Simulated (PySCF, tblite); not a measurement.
# GeH₂F₂: metal-cation adducts, NMR shifts

Wanted: metal-cation adducts, NMR shifts for GeH₂F₂ (`[F][GeH2][F]`).

Programs: tblite 0.8.0 and PySCF 2.14.0, with routines of our own; each step states its level. All values are computed. Atoms count from 0.

## (1) The starting structure

5 atoms, charge 0, multiplicity 1; geometry from: start built from the parent or by distance geometry.

## (2) Relaxing the molecule with GFN2-xTB

Job settings and geometry (Å):

```
{"job": {"kind": "relax", "xc": "GFN2-xTB", "basis": "xTB"}, "charge": 0, "multiplicity": 1}
F     -1.320800     1.084600    -0.031300
Ge    -0.009700    -0.020200    -0.039400
F      1.542700     0.817800    -0.081200
H     -0.055000    -0.824600     1.289500
H     -0.139900    -1.051900    -1.171900
```

On the command line:

```sh
OMP_NUM_THREADS=1 python redox_run.py task.json out
```

One launch serves the whole session: the jobs run in the order shown.

The program printed:

```text
step      E/eV     max force
  0    -339.80631    1.486
  1    -339.85155    1.007
  2    -339.92356    0.723
  3    -339.94324    0.640
  4    -340.00066    0.418
  5    -340.00571    0.264
  6    -340.01219    0.131
  7    -340.01290    0.100
  8    -340.01341    0.039
  9    -340.01348    0.029
 10    -340.01354    0.028
 11    -340.01363    0.045
 12    -340.01378    0.056
 13    -340.01390    0.043
 14    -340.01396    0.018
 15    -340.01396    0.007
```

Step by step:

```
step  energy from step 0 (eV)  largest force (eV/Å)
   0                   0.0000                1.4856
   1                  -0.0452                1.0068
   2                  -0.1173                0.7230
   3                  -0.1369                0.6399
   4                  -0.1943                0.4181
   5                  -0.1994                0.2642
   6                  -0.2059                0.1308
   7                  -0.2066                0.1003
   8                  -0.2071                0.0386
   9                  -0.2072                0.0293
  10                  -0.2072                0.0278
  11                  -0.2073                0.0447
  12                  -0.2075                0.0557
  13                  -0.2076                0.0428
  14                  -0.2077                0.0180
  15                  -0.2077                0.0075
```

Close pairs (by a distance rule), those that changed most:

```
  bond  before (Å)  after (Å)  change (Å)
Ge1–H3       1.554      1.490      -0.064
Ge1–H4       1.538      1.490      -0.047
Ge1–F2       1.765      1.720      -0.044
F0–Ge1       1.715      1.721      +0.006
```

The next job starts from the end point, and lists it.

## (3) Vibrational analysis with GFN2-xTB

Job settings and geometry (Å):

```
{"job": {"kind": "ir", "xc": "GFN2-xTB", "basis": "xTB"}, "charge": 0, "multiplicity": 1}
F     -1.235479     1.051261    -0.050318
Ge    -0.013168    -0.158427     0.006108
F      1.424430     0.780027    -0.105759
H     -0.041604    -0.736165     1.379514
H     -0.116935    -0.930991    -1.263915
```

The program printed:

```text
mode    cm-1     km/mol
  1     184.0     19.57
  2     489.0    123.44
  3     499.8    132.32
  4     508.4    161.88
  5     519.8      0.07
  6     636.4     78.70
  7     698.5     68.39
  8    2003.2     47.57
  9    2047.1    468.07
ZPE 45.376  H(298)-E 59.823  G(298)-E -25.360 kJ/mol  S 285.71 J/(mol K)
```

The strongest bands and the atoms that carry them (share of the mass-weighted mode):

```
cm⁻¹  km/mol                       atoms
 184    19.6  F2 42 %, F0 42 %, Ge1 15 %
 489   123.4            H4 42 %, H3 42 %
 500   132.3  F0 41 %, F2 38 %, Ge1 19 %
 508   161.9  F2 39 %, F0 36 %, Ge1 25 %
 636    78.7            H4 48 %, H3 47 %
 698    68.4            H4 49 %, H3 48 %
2003    47.6            H3 51 %, H4 49 %
2047   468.1            H4 50 %, H3 48 %
```

## (4) Optimising the geometry at PBE0-D3(BJ)/def2-SVP

Job settings and geometry (Å):

```
{"job": {"xc": "PBE0", "basis": "def2-SVP", "d3": "d3bj", "grid": 1, "kind": "geom"}, "charge": 0, "multiplicity": 1}
F     -1.235479     1.051261    -0.050318
Ge    -0.013168    -0.158427     0.006108
F      1.424430     0.780027    -0.105759
H     -0.041604    -0.736165     1.379514
H     -0.116935    -0.930991    -1.263915
```

The program printed:

```text
step   0  E = -2277.07733936  max force = 0.016219
step   1  E = -2277.07881667  max force = 0.008725
step   2  E = -2277.07940733  max force = 0.005744
step   3  E = -2277.07943722  max force = 0.003843
step   4  E = -2277.07945992  max force = 0.000255
step   5  E = -2277.07946490  max force = 0.000537
step   6  E = -2277.07941314  max force = 0.004935
step   7  E = -2277.07947887  max force = 0.002132
step   8  E = -2277.07949018  max force = 0.000234
optimisation converged
```

Wall time 14 s (1 thread of Arm Neoverse V1, shared host).

Step by step: (the energy doesn't fall at every step)

```
step  energy from step 0 (eV)  largest force component (eV/Å)
   0                   0.0000                          0.8340
   1                  -0.0402                          0.4487
   2                  -0.0563                          0.2954
   3                  -0.0571                          0.1976
   4                  -0.0577                          0.0131
   5                  -0.0578                          0.0276
   6                  -0.0564                          0.2538
   7                  -0.0582                          0.1096
   8                  -0.0585                          0.0120
```

Distances of close pairs at the start and the end, largest changes first:

```
  bond  before (Å)  after (Å)  change (Å)
Ge1–H3       1.490      1.529      +0.039
Ge1–H4       1.490      1.529      +0.039
Ge1–F2       1.720      1.729      +0.008
F0–Ge1       1.721      1.729      +0.008
```

The end geometry stands in the next job.

```
                         at the end point                 value
  point group (found at 0.08 Å tolerance)                   C2v
rotational constants (GHz, main isotopes)  14.902, 6.752, 4.966
                        dipole moment (D)                  2.58
```

## (5) Harmonic vibrations (GeH₂F₂): PBE0-D3(BJ)/def2-SVP

Job settings and geometry (Å):

```
{"job": {"xc": "PBE0", "basis": "def2-SVP", "d3": "d3bj", "grid": 2, "kind": "hessian"}, "charge": 0, "multiplicity": 1}
F     -1.104998     1.243994     0.025520
Ge    -0.023362    -0.103877    -0.008142
F      1.557433     0.595857    -0.031391
H     -0.182572    -0.870239     1.305297
H     -0.230472    -0.847606    -1.327765
```

The program printed:

```text
coarse grid: 22960 points
cycle   1  E = -2276.9491118154  dE = -5.028e-01  |g| = 8.844e-01  |ddm| = 2.131e+00
cycle   2  E = -2276.7055530027  dE =  2.436e-01  |g| = 1.522e+00  |ddm| = 1.765e+00
cycle   3  E = -2277.0789735212  dE = -3.734e-01  |g| = 6.189e-02  |ddm| = 1.140e+00
cycle   4  E = -2277.0793623379  dE = -3.888e-04  |g| = 3.433e-02  |ddm| = 6.287e-02
cycle   5  E = -2277.0794893572  dE = -1.270e-04  |g| = 1.953e-03  |ddm| = 1.742e-02
cycle   6  E = -2277.0794901597  dE = -8.025e-07  |g| = 2.492e-04  |ddm| = 2.181e-03
final grid: 46992 points
cycle   7  E = -2277.0794533725  dE = -7.152e-08  |g| = 2.387e-04  |ddm| = 6.538e-04
cycle   8  E = -2277.0794533636  dE =  8.906e-09  |g| = 3.386e-04  |ddm| = 4.196e-04
cycle   9  E = -2277.0794533826  dE = -1.897e-08  |g| = 3.037e-05  |ddm| = 2.422e-04
cycle  10  E = -2277.0794533828  dE = -1.564e-10  |g| = 5.188e-06  |ddm| = 2.915e-05
cycle  11  E = -2277.0794533828  dE = -4.093e-12  |g| = 3.265e-06  |ddm| = 5.782e-06
converged SCF energy = -2277.0794533828

mode    cm-1
  1     240.9
  2     599.1
  3     652.1
  4     729.6
  5     746.0
  6     832.8
  7     857.1
  8    2213.5
  9    2229.4
ZPE 54.432  H(298)-E 67.298  G(298)-E -15.328 kJ/mol  S 277.13 J/(mol K)
```

Run time: 28 s. Hardware: 1 thread of Arm Neoverse V1, shared host; peak memory 0.83 GiB.

Zero-point energy 54.43 kJ/mol (xTB gave 45.38).

## (6) Single point (GeH2F2): wB97X-D3(BJ)/def2-TZVP

Geometry: PBE0-D3(BJ)/def2-SVP.

Job settings and geometry (Å):

```
{"job": {"kind": "sp", "xc": "wB97X", "basis": "def2-TZVP", "d3": "d3bj", "grid": 2}, "charge": 0, "multiplicity": 1}
F     -1.104998     1.243994     0.025520
Ge    -0.023362    -0.103877    -0.008142
F      1.557433     0.595857    -0.031391
H     -0.182572    -0.870239     1.305297
H     -0.230472    -0.847606    -1.327765
```

The program printed:

```text
coarse grid: 22960 points
cycle   1  E = -2277.8749474950  dE = -5.984e-01  |g| = 1.019e+00  |ddm| = 1.682e+00
cycle   2  E = -2277.8270540456  dE =  4.789e-02  |g| = 1.288e+00  |ddm| = 9.553e-01
cycle   3  E = -2278.0174427755  dE = -1.904e-01  |g| = 5.278e-02  |ddm| = 4.805e-01
cycle   4  E = -2278.0177519594  dE = -3.092e-04  |g| = 3.080e-02  |ddm| = 3.932e-02
cycle   5  E = -2278.0178621054  dE = -1.101e-04  |g| = 4.966e-03  |ddm| = 1.584e-02
cycle   6  E = -2278.0178679551  dE = -5.850e-06  |g| = 8.627e-04  |ddm| = 5.194e-03
final grid: 46992 points
cycle   7  E = -2278.0178437656  dE = -4.927e-07  |g| = 7.368e-04  |ddm| = 1.390e-03
cycle   8  E = -2278.0178437747  dE = -9.072e-09  |g| = 8.358e-04  |ddm| = 6.443e-04
cycle   9  E = -2278.0178438616  dE = -8.691e-08  |g| = 5.092e-05  |ddm| = 3.083e-04
cycle  10  E = -2278.0178438638  dE = -2.215e-09  |g| = 2.515e-05  |ddm| = 1.084e-04
converged SCF energy = -2278.0178438638
```

Wall time 5 s (1 thread of Arm Neoverse V1, shared host); peak memory 0.47 GiB.

Orbitals, density, ELF and potential are computed afterwards from the orbital file.

Frontier orbitals at wB97X/def2-TZVP, with the share of their density that lies nearest to each atom:

```
orbital  energy (eV)                                                   lies on
   HOMO       -12.57   H3, H4 about 31 % each; F0, F2 about 15 % each; Ge1 7 %
   LUMO         2.04  Ge1 24 %; H3, H4 about 23 % each; F0, F2 about 15 % each
```

ELF in a plane through or near 2 of the atoms.

Values, 10 rows by 14 columns:
```
0.00 0.00 0.00 0.00 0.00 0.00 0.00 0.00 0.00 0.00 0.00 0.00 0.00 0.00
0.00 0.00 0.00 0.00 0.00 0.00 0.00 0.00 0.00 0.00 0.00 0.00 0.00 0.00
0.00 0.00 0.00 0.00 0.00 0.00 0.00 0.00 0.00 0.00 0.00 0.00 0.00 0.00
0.00 0.00 0.00 0.08 0.19 0.11 0.03 0.02 0.04 0.13 0.13 0.02 0.00 0.00
0.00 0.00 0.12 0.59 0.85 0.80 0.32 0.11 0.61 0.84 0.76 0.32 0.02 0.00
0.00 0.00 0.16 0.70 0.62 0.73 0.45 0.15 0.78 0.22 0.84 0.43 0.04 0.00
0.00 0.00 0.03 0.28 0.53 0.39 0.09 0.06 0.24 0.55 0.47 0.14 0.00 0.00
0.00 0.00 0.00 0.00 0.01 0.01 0.01 0.01 0.01 0.01 0.01 0.00 0.00 0.00
0.00 0.00 0.00 0.00 0.00 0.00 0.00 0.00 0.00 0.00 0.00 0.00 0.00 0.00
0.00 0.00 0.00 0.00 0.00 0.00 0.00 0.00 0.00 0.00 0.00 0.00 0.00 0.00
```
The map spans 7.9 Å across and 7.9 Å up, centred on the molecule. Atoms in the plane (x, y in Å): F0 (1.4, 0.0), F2 (-1.4, 0.0).

log10 of the density (e/Å³) in the same plane.

Ten even steps from ' ' (-4.0) to '@' (1.6):
```
                                                        
                                                        
                                                        
                    ................                    
                ........::::::::........                
          ..::::::::::::::::::::::::::::::....          
      ..::::----==========------========----::..        
      ::----==++++**++++++====++++++++++++==----::      
    ..::--==++**######****++++****######**++==--::..    
    ..--==++**##@@@@%%##********##%%@@%%##**++==--..    
    ..--==++**##%%@@%%##********##%%@@%%##**++==--..    
    ..::--==++**######****++++****######**++==--::..    
      ::::--==++++++++++++====++++++++++++==----::      
        ..::----========------==========----::....      
          ....::::::::::::--::::::::::::::....          
                ........::::::::........                
                    ................                    
                                                        
                                                        
                                                        
```
The map spans 7.9 Å across and 7.9 Å up, centred on the molecule. Atoms in the plane (x, y in Å): F0 (1.4, 0.0), F2 (-1.4, 0.0).

On the surface of density 0.002 e/bohr³ the electrostatic potential runs from -1.07 V near F2 to 2.31 V near Ge1.

## (7) Optimising the geometry with GFN2-xTB

This step treats CuF2GeH2+, `[F][GeH2][F].[Cu+]`.

Job settings and geometry (Å):

```
{"job": {"kind": "relax", "xc": "GFN2-xTB", "basis": "xTB"}, "charge": 1, "multiplicity": 1}
F     -1.088800     1.237900     0.020200
Ge    -0.034100    -0.095200    -0.031200
F      1.574900     0.588200    -0.028200
H     -0.185100    -0.855600     1.284700
H     -0.233700    -0.851400    -1.316400
Cu    -2.196800     2.901000    -0.119700
```

The program printed:

```text
step      E/eV     max force
  0    -433.20084    3.246
  1    -433.37903    2.029
  2    -433.52137    0.746
  3    -433.55555    0.519
  4    -433.57239    0.399
  5    -433.58232    0.317
  6    -433.58899    0.269
  7    -433.59331    0.163
  8    -433.59545    0.152
  9    -433.59706    0.130
 10    -433.59963    0.125
 11    -433.60202    0.140
 12    -433.60353    0.116
 13    -433.60430    0.086
 14    -433.60497    0.081
 15    -433.60575    0.093
 16    -433.60639    0.080
 17    -433.60684    0.073
 18    -433.60729    0.075
 19    -433.60814    0.124
 20    -433.60961    0.183
 21    -433.61133    0.185
 22    -433.61237    0.110
 23    -433.61285    0.063
 24    -433.61315    0.073
 25    -433.61379    0.106
 26    -433.61512    0.189
 27    -433.61735    0.255
 28    -433.61971    0.229
 29    -433.62126    0.111
 30    -433.62182    0.048
 31    -433.62199    0.047
 32    -433.62221    0.054
 33    -433.62252    0.055
 34    -433.62295    0.056
 35    -433.62333    0.052
 36    -433.62351    0.025
 37    -433.62361    0.012
 38    -433.62367    0.010
```

The steps of the relaxation: (not every step is listed)

```
step  energy from step 0 (eV)  largest force (eV/Å)
   0                   0.0000                3.2463
   1                  -0.1782                2.0293
   2                  -0.3205                0.7459
   3                  -0.3547                0.5187
   4                  -0.3715                0.3993
   5                  -0.3815                0.3171
   6                  -0.3881                0.2690
   7                  -0.3925                0.1627
   8                  -0.3946                0.1520
  10                  -0.3988                0.1253
  12                  -0.4027                0.1156
  14                  -0.4041                0.0808
  16                  -0.4055                0.0801
  18                  -0.4064                0.0752
  20                  -0.4088                0.1833
  22                  -0.4115                0.1097
  24                  -0.4123                0.0729
  26                  -0.4143                0.1894
  28                  -0.4189                0.2288
  30                  -0.4210                0.0481
  32                  -0.4214                0.0544
  33                  -0.4217                0.0548
  34                  -0.4221                0.0557
  35                  -0.4225                0.0520
  36                  -0.4227                0.0254
  37                  -0.4228                0.0124
  38                  -0.4228                0.0099
```

Close pairs (by a distance rule), those that changed most:

```
  bond  before (Å)  after (Å)  change (Å)
F0–Ge1       1.701      1.961      +0.261
F0–Cu5       2.003      1.933      -0.070
Ge1–F2       1.748      1.709      -0.039
Ge1–H3       1.527      1.498      -0.030
Ge1–H4       1.504      1.498      -0.007
```

The end geometry stands in the next job.

## (8) Vibrational analysis with GFN2-xTB

Job settings and geometry (Å):

```
{"job": {"kind": "ir", "xc": "GFN2-xTB", "basis": "xTB"}, "charge": 1, "multiplicity": 1}
F     -1.352303     1.085946    -0.066195
Ge     0.028785    -0.305881    -0.024167
F      1.274717     0.864282    -0.050359
H     -0.151788    -0.796599     1.379362
H     -0.136429    -0.882230    -1.396553
Cu    -1.826481     2.959366    -0.032633
```

The program printed:

```text
mode    cm-1     km/mol
  1      25.5      9.89
  2      75.4     21.18
  3     163.8     11.39
  4     204.3     20.12
  5     344.2    224.63
  6     411.6     16.42
  7     469.2     75.46
  8     525.9    129.75
  9     577.2     11.54
 10     637.9     13.07
 11    1940.5      4.77
 12    2014.6    221.70
ZPE 44.202  H(298)-E 65.349  G(298)-E -42.018 kJ/mol  S 360.11 J/(mol K)
```

Which atoms move in the most intense modes:

```
cm⁻¹  km/mol              atoms
  75    21.2            F0 71 %
 204    20.1  F0 64 %, Cu5 17 %
 344   224.6            F0 82 %
 412    16.4   H4 48 %, H3 46 %
 469    75.5   H4 44 %, H3 44 %
 526   129.8  F2 77 %, Ge1 21 %
 638    13.1   H3 49 %, H4 48 %
2015   221.7   H4 49 %, H3 49 %
```

## (9) Optimising the geometry at PBE0-D3(BJ)/def2-SVP

This step treats CuF2GeH2+, `[F][GeH2][F].[Cu+]`.

Settings changed since step 8:

```diff
@@ -1,2 +1,2 @@
-{"job": {"kind": "ir", "xc": "GFN2-xTB", "basis": "xTB"}, "charge": 1, "multiplicity": 1}
+{"job": {"xc": "PBE0", "basis": "def2-SVP", "d3": "d3bj", "grid": 1, "kind": "geom"}, "charge": 1, "multiplicity": 1}
 F     -1.352303     1.085946    -0.066195
```

The program printed:

```text
step   0  E = -3916.85486635  max force = 0.041410
step   1  E = -3916.86144785  max force = 0.011475
step   2  E = -3916.86216269  max force = 0.004884
step   3  E = -3916.86227843  max force = 0.002120
step   4  E = -3916.86238449  max force = 0.003760
step   5  E = -3916.86252061  max force = 0.003925
step   6  E = -3916.86533585  max force = 0.010138
step   7  E = -3916.86771355  max force = 0.007829
step   8  E = -3916.86611736  max force = 0.022114
step   9  E = -3916.86833916  max force = 0.009502
step  10  E = -3916.86895255  max force = 0.009520
step  11  E = -3916.87022474  max force = 0.003664
step  12  E = -3916.87054388  max force = 0.003940
step  13  E = -3916.87068411  max force = 0.003374
step  14  E = -3916.87082175  max force = 0.001030
step  15  E = -3916.87084679  max force = 0.000465
step  16  E = -3916.87085301  max force = 0.000179
optimisation converged
```

Run time: 87 s. Hardware: 1 thread of Arm Neoverse V1, shared host.

Along the way: (the energy doesn't fall at every step)

```
step  energy from step 0 (eV)  largest force component (eV/Å)
   0                   0.0000                          2.1294
   1                  -0.1791                          0.5901
   2                  -0.1985                          0.2511
   3                  -0.2017                          0.1090
   4                  -0.2046                          0.1933
   5                  -0.2083                          0.2018
   6                  -0.2849                          0.5213
   7                  -0.3496                          0.4026
   8                  -0.3062                          1.1371
   9                  -0.3666                          0.4886
  10                  -0.3833                          0.4895
  11                  -0.4179                          0.1884
  12                  -0.4266                          0.2026
  13                  -0.4304                          0.1735
  14                  -0.4342                          0.0530
  15                  -0.4348                          0.0239
  16                  -0.4350                          0.0092
```

Close pairs (by a distance rule), those that changed most:

```
  bond  before (Å)  after (Å)  change (Å)
F2–Cu5       3.743      2.128      -1.615
F0–Cu5       1.933      2.133      +0.200
F0–Ge1       1.961      1.783      -0.178
Ge1–F2       1.709      1.784      +0.074
Ge1–H4       1.498      1.517      +0.019
Ge1–H3       1.498      1.517      +0.019
```

The end geometry stands in the next job.

```
                         at the end point                value
  point group (found at 0.08 Å tolerance)                  C2v
rotational constants (GHz, main isotopes)  8.132, 1.574, 1.345
```

## (10) Harmonic vibrations (CuF₂GeH₂+): PBE0-D3(BJ)/def2-SVP

Job settings and geometry (Å):

```
{"job": {"xc": "PBE0", "basis": "def2-SVP", "d3": "d3bj", "grid": 2, "kind": "hessian"}, "charge": 1, "multiplicity": 1}
F     -1.707827     0.716834    -0.016590
Ge    -0.176846    -0.196659    -0.032333
F      0.685274     1.364873    -0.044851
H      0.013521    -0.835603     1.330260
H     -0.017984    -0.838635    -1.397673
Cu    -0.960079     2.714122    -0.029499
```

The program printed:

```text
coarse grid: 30400 points
cycle   1  E = -3916.6473304796  dE = -4.750e-01  |g| = 1.214e+00  |ddm| = 2.402e+00
cycle   2  E = -3916.3152027852  dE =  3.321e-01  |g| = 1.893e+00  |ddm| = 1.908e+00
cycle   3  E = -3916.8679918101  dE = -5.528e-01  |g| = 1.308e-01  |ddm| = 1.169e+00
cycle   4  E = -3916.8699794588  dE = -1.988e-03  |g| = 6.976e-02  |ddm| = 1.258e-01
cycle   5  E = -3916.8707683142  dE = -7.889e-04  |g| = 2.183e-02  |ddm| = 6.153e-02
cycle   6  E = -3916.8708401400  dE = -7.183e-05  |g| = 3.938e-03  |ddm| = 1.528e-02
cycle   7  E = -3916.8708506205  dE = -1.048e-05  |g| = 1.935e-03  |ddm| = 1.240e-02
cycle   8  E = -3916.8708529275  dE = -2.307e-06  |g| = 3.224e-04  |ddm| = 7.342e-03
final grid: 60032 points
cycle   9  E = -3916.8707393638  dE = -9.312e-08  |g| = 4.343e-04  |ddm| = 1.122e-03
cycle  10  E = -3916.8707393197  dE =  4.410e-08  |g| = 7.758e-04  |ddm| = 7.906e-04
cycle  11  E = -3916.8707394011  dE = -8.139e-08  |g| = 3.230e-05  |ddm| = 3.758e-04
cycle  12  E = -3916.8707394019  dE = -8.877e-10  |g| = 2.811e-05  |ddm| = 1.177e-04
cycle  13  E = -3916.8707394022  dE = -2.547e-10  |g| = 1.007e-05  |ddm| = 5.843e-05
cycle  14  E = -3916.8707394023  dE = -5.093e-11  |g| = 1.278e-06  |ddm| = 3.997e-05
converged SCF energy = -3916.8707394023

mode    cm-1
  1     114.5
  2     163.8
  3     186.8
  4     359.3
  5     557.3
  6     603.4
  7     614.6
  8     660.6
  9     777.9
 10     841.1
 11    2258.3
 12    2307.7
ZPE 56.496  H(298)-E 74.386  G(298)-E -23.469 kJ/mol  S 328.20 J/(mol K)
```

Wall time 1.8 min (1 thread of Arm Neoverse V1, shared host); peak memory 1.4 GiB.

Zero-point energy 56.50 kJ/mol (xTB gave 44.20).

(Continued in part 2 of 3.)
